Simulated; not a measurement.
**BeCdTeSe: a trial structure relaxed**

Where does this trial cell of BeCdTeSe go when cell and atoms are let free?

Computed with an electronic-structure code (DFT PBE, scalar-relativistic, plane waves, PAW, unless a step's input says otherwise).

### Step 1. The starting structure

It takes space group P6mm (No. 183, hexagonal). The conventional cell has a = 3.497 Å, b = 3.497 Å, c = 8.561 Å, α = 90.00°, β = 90.00°, γ = 120.00°. Be (site symmetry 6mm) is surrounded by 1 Se at 1.41 Å. Cd (site symmetry 6mm) is surrounded by 1 Be at 2.09 Å and 1 Te at 2.47 Å. Te (site symmetry 6mm) is surrounded by 1 Cd at 2.47 Å and 1 Se at 2.58 Å. Around Se (site symmetry 6mm) lie 1 Be at 1.41 Å.

As a file:

```
CELL_PARAMETERS angstrom
3.49704 0.00000 0.00000
-1.74852 3.02852 0.00000
0.00000 0.00000 8.56098
ATOMIC_POSITIONS crystal
Be 0.00000 0.00000 0.78335
Cd 0.00000 0.00000 0.02803
Te 0.00000 0.00000 0.31671
Se 0.00000 0.00000 0.61856
```

A structure generator made this guess: random cell by space group and Wyckoff sites (P6mm, No. 183). Its size is a rough estimate.

### Step 2. The guess as it stands, on a coarse mesh

input.yaml reads:

```yaml
crystal:
  lattice:
    - [3.49703574, 0.0, 0.0]
    - [-1.74851787, 3.02852179, 0.0]
    - [0.0, 0.0, 8.56098074]
  atoms:
    - { symbol: Be, position: [0.0, 0.0, 0.78334897] }
    - { symbol: Cd, position: [0.0, 0.0, 0.02802575] }
    - { symbol: Te, position: [0.0, 0.0, 0.31670987] }
    - { symbol: Se, position: [0.0, 0.0, 0.61855847] }
basis:
  ecutwfc: 420
kpoints:
  mp_grid: { grid: [6, 6, 2] }
hamiltonian:
  xc: pbe
scf:
  occupations: { method: gaussian, width: 0.1 }
  lower_state_search: "off"
output:
  forces: true
  stress: true
  eigenvalues: true
```

On the command line:

```bash
$ dft run input.yaml --threads 1 --pin off --max-ram 2560MiB --backend cpu --events-out ev --progress --plain --runs-dir out
```

Standard output, cut to the lines that bear on the results:

```text
Warning: RAYON_NUM_THREADS=1 ignored (pool sized by the plan → 1); use --threads N
[...]
Pseudopotentials: kind: paw
Pseudopotential: Be, paw, valence charge 2, recommended cutoff 420 eV (normal), Be.paw
Pseudopotential: Cd, paw, valence charge 20, recommended cutoff 420 eV (normal), Cd.paw
Pseudopotential: Te, paw, valence charge 16, recommended cutoff 420 eV (normal), Te.paw
Pseudopotential: Se, paw, valence charge 16, recommended cutoff 420 eV (normal), Se.paw
Functional definition: PBE
[...]
Crystal: 4 atoms, lattice volume = 90.668 Å³
Basis set: ecut = 420 eV, 1811 PW (Γ), exchange–correlation on 48×48×120 points (8 copies of the dense FFT grid, shifted against one another)
[...]
SCF converged after 11 iterations
Free energy (F): -20787.405245 eV
[...]
E sigma→0 (E₀):  -20787.394492 eV
Entropy (-TS):   -0.021506 eV (-5.376 meV/atom)
Fermi energy:    9.354084 eV
[...]
--- Forces (eV/Å), atoms counted from 1 ---
  atom   1  Be    -0.00000000     0.00000000    25.34913584
  atom   2  Cd    -0.00000000     0.00000000    -1.04161533
  atom   3  Te    -0.00000000     0.00000000     2.00558625
  atom   4  Se    -0.00000000     0.00000000   -26.31301657
[...]
--- Stress (GPa, compression-positive) ---
        3.502893      -0.000000       0.000000
       -0.000000       3.502893       0.000000
       -0.000000       0.000000      98.399610
  P = ⅓ Tr σ = 35.1351 GPa (351.351 kbar)
--- Band table (eV; the first three rows and the last of 14) ---
[...]
```

Run time: 9.8 s. Hardware: 1 thread of Intel Xeon at 2.50GHz (Skylake/Cascade Lake), shared host; peak memory 0.38 GiB.

Read-out: pressure 35.1 GPa, largest force 26.31 eV/Å, gap on this mesh none (metal). A guess like this is first relaxed loosely on the coarse mesh.

[end of part 1 of 3]
